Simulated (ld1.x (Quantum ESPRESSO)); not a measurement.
# Potentials for Zn that differ in a few settings

One potential is built and tested. Then a few of its settings are changed, to learn what that costs or gains.

Program: ld1.x (Quantum ESPRESSO) 7.5. Reference atom: LDA (PZ), fully relativistic, spherical and spin-unpolarised. All values are calculated.

3 further runs of the same task are left out: 3 set aside as unsound or not needed.

## 1. The design

The settings as typed:

* element: zinc (Zn, Z = 30)
* type: PAW
* frozen core: [Ne]
* valence charge: 20
* reference configuration: 3s2 3p6 3d10 4s2 4p0
* partial waves: 3s (bound): rcut 0.90, rcutus 1.15 bohr; 4s (bound): rcut 0.90, rcutus 1.15 bohr; 3p (bound): rcut 1.00, rcutus 1.78 bohr; 4p (bound, empty): rcut 1.00, rcutus 1.78 bohr; 3d (bound): rcut 0.65, rcutus 0.80 bohr; 3d channel at -0.15 Ry: rcut 0.65, rcutus 0.80 bohr
* local potential: all-electron potential smoothed inside 1.20 bohr (lloc = -2)
* core correction: a·sin(br)/r model core inside 0.50 bohr
* augmentation charge: BESSEL, radius 0.55 bohr

The outer shells as boxes (Hund's rule for the drawing; the calculation is spin-unpolarised):

```
[Ne] core
3s [↑↓]
3p [↑↓][↑↓][↑↓]
3d [↑↓][↑↓][↑↓][↑↓][↑↓]
4s [↑↓]
4p [  ][  ][  ]
```

The nodes and maxima of the atom's own shells, from an earlier all-electron run, set the scale for the radii.

All-electron outer shells of the reference configuration (LDA (PZ), scalar-relativistic, ld1.x):

```json
{"shell": "2s", "level (eV)": "-1156.18", "outermost node (bohr)": "0.07", "outermost maximum (bohr)": "0.19"}
{"shell": "2p", "level (eV)": "-1003.46", "outermost node (bohr)": "–", "outermost maximum (bohr)": "0.15"}
{"shell": "3s", "level (eV)": "-128.62", "outermost node (bohr)": "0.28", "outermost maximum (bohr)": "0.59"}
{"shell": "3p", "level (eV)": "-83.26", "outermost node (bohr)": "0.25", "outermost maximum (bohr)": "0.59"}
{"shell": "3d", "level (eV)": "-10.42", "outermost node (bohr)": "–", "outermost maximum (bohr)": "0.56"}
{"shell": "4s", "level (eV)": "-6.23", "outermost node (bohr)": "0.85", "outermost maximum (bohr)": "2.09"}
{"shell": "4p", "level (eV)": "-1.23", "outermost node (bohr)": "0.92", "outermost maximum (bohr)": "3.04"}
```

## 2. Generation of the first potential

File Zn.in:

```
 &input
   title='Zn', zed=30., rel=2, dft='PZ', iswitch=3,
   config='[Ar] 3d10 4s2 4p0', rel_dist='average',
   nld=5, rlderiv=1.95, eminld=-11.0, emaxld=5.0, deld=0.04
 /
 &inputp
   pseudotype=3, lpaw=.true., tm=.true., lloc=-2, rcloc=1.20,
   nlcc=.true., rcore=0.50,
   which_augfun='BESSEL', rmatch_augfun=0.55,
   file_pseudopw='Zn.UPF', file_wfcaegen='ae.wfc', file_wfcncgen='nc.wfc', file_beta='beta', file_chi='chi', file_wfcusgen='us.wfc'
 /
6
3S  1  0   2.00   0.00  0.90  1.15  0.0
4S  2  0   2.00   0.00  0.90  1.15  0.0
3P  2  1   6.00   0.00  1.00  1.78  0.0
4P  3  1   0.00   0.00  1.00  1.78  0.0
3D  3  2  10.00   0.00  0.65  0.80  0.0
3D  3  2   0.00  -0.15  0.65  0.80  0.0
 &test
   configts(1)='3s2 3p6 3d10 4s2 4p0'
 /
```

Started as:

```console
$ ld1.x < Zn.in > Zn.out
```

Output in Zn.out (without the banner and most projector matrices):

```text
     Program LD1 v.7.5
     --------------------------- All-electron run ----------------------------

     Zn
     dirac relativistic calculation

     atomic number is 30.00
     dft =PZ   lsd =0 sic =0 latt =0  beta=0.20 tr2=1.0E-14
     Exchange-correlation= PZ
                           (   1   1   0   0   0   0   0)
     mesh =1201 r(mesh) =  99.36527 a.u. xmin = -7.00 dx = 0.01250
     1 Ry =  13.60569312 eV, c = 137.03599908

     n l j   nl                  e(Ry)          e(Ha)          e(eV)
     Spin orbit split results
     1 0 0.5 1S 1( 2.00)      -698.5801      -349.2900     -9504.6663
     2 0 0.5 2S 1( 2.00)       -84.9472       -42.4736     -1155.7655
     2 1 0.5 2P 1( 2.00)       -74.9007       -37.4504     -1019.0764
     2 1 1.5 2P 1( 4.00)       -73.1500       -36.5750      -995.2565
     3 0 0.5 3S 1( 2.00)        -9.4511        -4.7255      -128.5882
     3 1 0.5 3P 1( 2.00)        -6.2702        -3.1351       -85.3104
     3 1 1.5 3P 1( 4.00)        -6.0439        -3.0220       -82.2317
     3 2 1.5 3D 1( 4.00)        -0.7818        -0.3909       -10.6367
     3 2 2.5 3D 1( 6.00)        -0.7555        -0.3777       -10.2787
     4 0 0.5 4S 1( 2.00)        -0.4575        -0.2288        -6.2253
     4 1 0.5 4P 1( 0.00)        -0.0940        -0.0470        -1.2793
     4 1 1.5 4P 1( 0.00)        -0.0891        -0.0446        -1.2128
     Averaged results
     1 0     1S 1( 2.00)      -698.5801      -349.2900     -9504.6663
     2 0     2S 1( 2.00)       -84.9472       -42.4736     -1155.7655
     2 1     2P 1( 6.00)       -73.7336       -36.8668     -1003.1965
     3 0     3S 1( 2.00)        -9.4511        -4.7255      -128.5882
     3 1     3P 1( 6.00)        -6.1193        -3.0597       -83.2580
     3 2     3D 1(10.00)        -0.7660        -0.3830       -10.4219
     4 0     4S 1( 2.00)        -0.4575        -0.2288        -6.2253
     4 1     4P 1( 0.00)        -0.0908        -0.0454        -1.2349

     final scf error:  6.5E-16 reached in  34 iterations

     Etot =   -3586.762952 Ry,   -1793.381476 Ha,  -48800.396029 eV

     Ekin =    3651.949308 Ry,    1825.974654 Ha,   49687.301590 eV
     Encl =   -8658.824174 Ry,   -4329.412087 Ha, -117809.304512 eV
     Eh   =    1557.752451 Ry,     778.876225 Ha,   21194.301804 eV
     Exc  =    -137.640537 Ry,     -68.820269 Ha,   -1872.694911 eV

     normalization and overlap integrals

     s(1S/1S) =  1.000000  <r> =   0.0504  <r2> =    0.0034  r(max) =   0.0329
     s(2S/2S) =  1.000000  <r> =   0.2264  <r2> =    0.0605  r(max) =   0.1894
     s(2P/2P) =  1.000000  <r> =   0.1961  <r2> =    0.0473  r(max) =   0.1494
     s(2P/2P) =  1.000000  <r> =   0.1995  <r2> =    0.0488  r(max) =   0.1532
     s(3S/3S) =  1.000000  <r> =   0.6822  <r2> =    0.5385  r(max) =   0.5908
     s(3P/3P) =  1.000000  <r> =   0.7067  <r2> =    0.5910  r(max) =   0.5835
     s(3P/3P) =  1.000000  <r> =   0.7177  <r2> =    0.6096  r(max) =   0.5983
     s(3D/3D) =  1.000000  <r> =   0.9068  <r2> =    1.1194  r(max) =   0.5620
     s(3D/3D) =  1.000000  <r> =   0.9156  <r2> =    1.1434  r(max) =   0.5620
     s(4S/4S) =  1.000000  <r> =   2.6304  <r2> =    8.1226  r(max) =   2.0882
     s(4P/4P) =  1.000000  <r> =   4.0930  <r2> =   20.5549  r(max) =   3.0006
     s(4P/4P) =  1.000000  <r> =   4.1731  <r2> =   21.3724  r(max) =   3.0383

     ------------------------ End of All-electron run ------------------------

     --------------------- Generating PAW atomic setup --------------------

      Generating local potential from pseudized AE potential:
      Matching radius rcloc =   1.2000
      Enforcing V''(0)=0 (lloc=-2)

      Local pseudo, rcloc= 1.190 Estimated cut-off energy=    22.55 Ry

      Computing core charge for nlcc:

       r > 0.50 : true rho core
       r < 0.50 : rho core = a sin(br)/r    a=   6.27  b=   5.59

      Integrated core pseudo-charge :   0.67

     Fully relativistic calculation: |psi|^2

     Wfc 3S LC norm =  0.99950153 SC norm =  0.00049846 missing  0.00000002
     Speed at rcutus      1.130 a.u.,  v/c =  0.008247,  (v/c)^2 = -0.00006802

     Wfc 4S LC norm =  0.99996121 SC norm =  0.00003499 missing  0.00000380
     Speed at rcutus      0.669 a.u.,  v/c =  0.004885,  (v/c)^2 =  0.00002387

     Wfc 3P LC norm =  0.99954949 SC norm =  0.00045048 missing  0.00000003
     Speed at rcutus      0.312 a.u.,  v/c =  0.002277,  (v/c)^2 = -0.00000519

     Wfc 3P LC norm =  0.99956048 SC norm =  0.00043944 missing  0.00000009
     Speed at rcutus      0.323 a.u.,  v/c =  0.002355,  (v/c)^2 = -0.00000555

     Wfc 4P LC norm =  0.99998435 SC norm =  0.00001480 missing  0.00000085
     Speed at rcutus      0.469 a.u.,  v/c =  0.003419,  (v/c)^2 =  0.00001169

     Wfc 4P LC norm =  0.99998496 SC norm =  0.00001055 missing  0.00000449
     Speed at rcutus      0.454 a.u.,  v/c =  0.003310,  (v/c)^2 =  0.00001095

     Wfc 3D LC norm =  0.99970385 SC norm =  0.00029613 missing  0.00000002
     Speed at rcutus      3.033 a.u.,  v/c =  0.022134,  (v/c)^2 =  0.00048991

     Wfc 3D LC norm =  0.99970744 SC norm =  0.00029074 missing  0.00000182
     Speed at rcutus      3.033 a.u.,  v/c =  0.022135,  (v/c)^2 =  0.00048997
      Wfc-us  3S rcutus= 1.160  Estimated cut-off energy=    40.39 Ry
      Wfc-us  4S rcutus= 1.160  Estimated cut-off energy=    82.70 Ry
      Wfc-us  3P rcutus= 1.775  Estimated cut-off energy=    28.47 Ry
      Wfc-us  3P rcutus= 1.775  Estimated cut-off energy=    28.39 Ry
      Wfc-us  4P rcutus= 1.775  Estimated cut-off energy=    22.09 Ry
      Wfc-us  4P rcutus= 1.775  Estimated cut-off energy=    22.01 Ry
      Wfc-us  3D rcutus= 0.798  Estimated cut-off energy=   178.12 Ry
      Wfc-us  3D rcutus= 0.798  Estimated cut-off energy=   178.05 Ry
      Wfc-us  3D rcutus= 0.798  Estimated cut-off energy=   180.30 Ry
      Wfc-us  3D rcutus= 0.798  Estimated cut-off energy=   180.11 Ry

     Required augmentation: BESSEL   radius:    0.550000
     Suggested rho cutoff for augmentation: 322.27 Ry

     Estimated PAW energy = -544.486150 Ryd

     The PAW screened D coefficients
    -3.82521    -0.20648     0.00000     0.00000     0.00000     0.00000
     0.00000     0.00000     0.00000     0.00000
    -0.20648    -0.43959     0.00000     0.00000     0.00000     0.00000
     0.00000     0.00000     0.00000     0.00000
     0.00000     0.00000    -6.09278     0.00000    -0.29540     0.00000
     0.00000     0.00000     0.00000     0.00000
     0.00000     0.00000     0.00000    -5.84985     0.00000    -0.29549
     0.00000     0.00000     0.00000     0.00000
     0.00000     0.00000    -0.29540     0.00000     0.09540     0.00000
     0.00000     0.00000     0.00000     0.00000
     0.00000     0.00000     0.00000    -0.29549     0.00000     0.08636
     0.00000     0.00000     0.00000     0.00000
     0.00000     0.00000     0.00000     0.00000     0.00000     0.00000
    -8.35516     0.00000    -5.77531     0.00000
     0.00000     0.00000     0.00000     0.00000     0.00000     0.00000
     0.00000    -8.25298     0.00000    -5.73598
     0.00000     0.00000     0.00000     0.00000     0.00000     0.00000
    -5.77531     0.00000    -3.99247     0.00000
     0.00000     0.00000     0.00000     0.00000     0.00000     0.00000
     0.00000    -5.73598     0.00000    -3.98699

     The PAW descreened D coefficients (US)
    -3.34175    -3.05925     0.00000     0.00000     0.00000     0.00000
     0.00000     0.00000     0.00000     0.00000
    -3.05925    -2.07415     0.00000     0.00000     0.00000     0.00000
     0.00000     0.00000     0.00000     0.00000
     0.00000     0.00000    20.65833     0.00000     2.84385     0.00000
     0.00000     0.00000     0.00000     0.00000
     0.00000     0.00000     0.00000    20.56210     0.00000     2.85658
     0.00000     0.00000     0.00000     0.00000
     0.00000     0.00000     2.84385     0.00000     0.07934     0.00000
     0.00000     0.00000     0.00000     0.00000
     0.00000     0.00000     0.00000     2.85658     0.00000     0.10781
     0.00000     0.00000     0.00000     0.00000
     0.00000     0.00000     0.00000     0.00000     0.00000     0.00000
    -3.74875     0.00000    -2.52626     0.00000
     0.00000     0.00000     0.00000     0.00000     0.00000     0.00000
     0.00000    -3.72831     0.00000    -2.53001
     0.00000     0.00000     0.00000     0.00000     0.00000     0.00000
    -2.52626     0.00000    -1.69891     0.00000
     0.00000     0.00000     0.00000     0.00000     0.00000     0.00000
     0.00000    -2.53001     0.00000    -1.71432

     ------------------- End of pseudopotential generation -------------------

     [... the all-electron block is printed once more ...]


     Computing logarithmic derivative in   1.94950

       Warning: n=3, l=1 expected 1 nodes, found 0
       Setting wfc to zero for this iteration
       (This warning will only be printed once per wavefunction)

       Zero norm: self consistency problem; state:  7 (l=  1, j=0.5)
       Zero norm: self consistency problem; state:  8 (l=  1, j=1.5)
     Computing logarithmic derivative in   1.94950
     Computing the partial wave expansion
     R is outside the sphere for l=    0 j= 0.50
     R is outside the sphere for l=    0 j= 0.50
     R is outside the sphere for l=    1 j= 0.50
     R is outside the sphere for l=    1 j= 0.50
     R is outside the sphere for l=    1 j= 1.50
     R is outside the sphere for l=    1 j= 1.50
     R is outside the sphere for l=    2 j= 1.50
     R is outside the sphere for l=    2 j= 1.50
     R is outside the sphere for l=    2 j= 2.50
     R is outside the sphere for l=    2 j= 2.50

     ---------------------- Testing the pseudopotential ----------------------

     Zn
     dirac relativistic calculation

     atomic number is 30.00   valence charge is 20.00
     dft = SLA  PZ   NOGX NOGC   lsd =0 sic =0 latt =0  beta=0.20 tr2=1.0E-14
     mesh =1201 r(mesh) =  99.36527 xmin = -7.00 dx = 0.01250

     n l  j  nl             e AE (Ry)       e PS (Ry)    De AE-PS (Ry)
     1 0 0.5 3S   1( 2.00)       -9.45106       -9.45107        0.00001
     2 1 0.5 3P   1( 2.00)       -6.27020       -6.27022        0.00002
     2 1 1.5 3P   1( 4.00)       -6.04392       -6.04394        0.00002
     3 2 1.5 3D   1( 4.00)       -0.78178       -0.78179        0.00001
     3 2 2.5 3D   1( 6.00)       -0.75547       -0.75550        0.00003
     2 0 0.5 4S   1( 2.00)       -0.45755       -0.45755       -0.00000
     3 1 0.5 4P   1( 0.00)       -0.09402       -0.09402        0.00000
     3 1 1.5 4P   1( 0.00)       -0.08914       -0.08914        0.00000

     eps = 1.9E-16  iter =  6

     Etot =   -3586.762952 Ry,   -1793.381476 Ha,  -48800.396029 eV
     Etotps =  -544.486186 Ry,    -272.243093 Ha,   -7408.111956 eV

     Ekin =     505.403031 Ry,     252.701516 Ha,    6876.358546 eV
     Encl =   -1314.853198 Ry,    -657.426599 Ha,  -17889.489119 eV
     Ehrt =     402.604519 Ry,     201.302260 Ha,    5477.713537 eV
     Ecxc =    -137.640538 Ry,     -68.820269 Ha,   -1872.694921 eV
     (Ecc =      -1.121819 Ry,      -0.560910 Ha,     -15.263127 eV)

     ---------------------- End of pseudopotential test ----------------------
```

It took 3.2 s on 1 thread, shared host. This counts the later configuration tests of the new file too.

(Continued in part 2 of 3.)
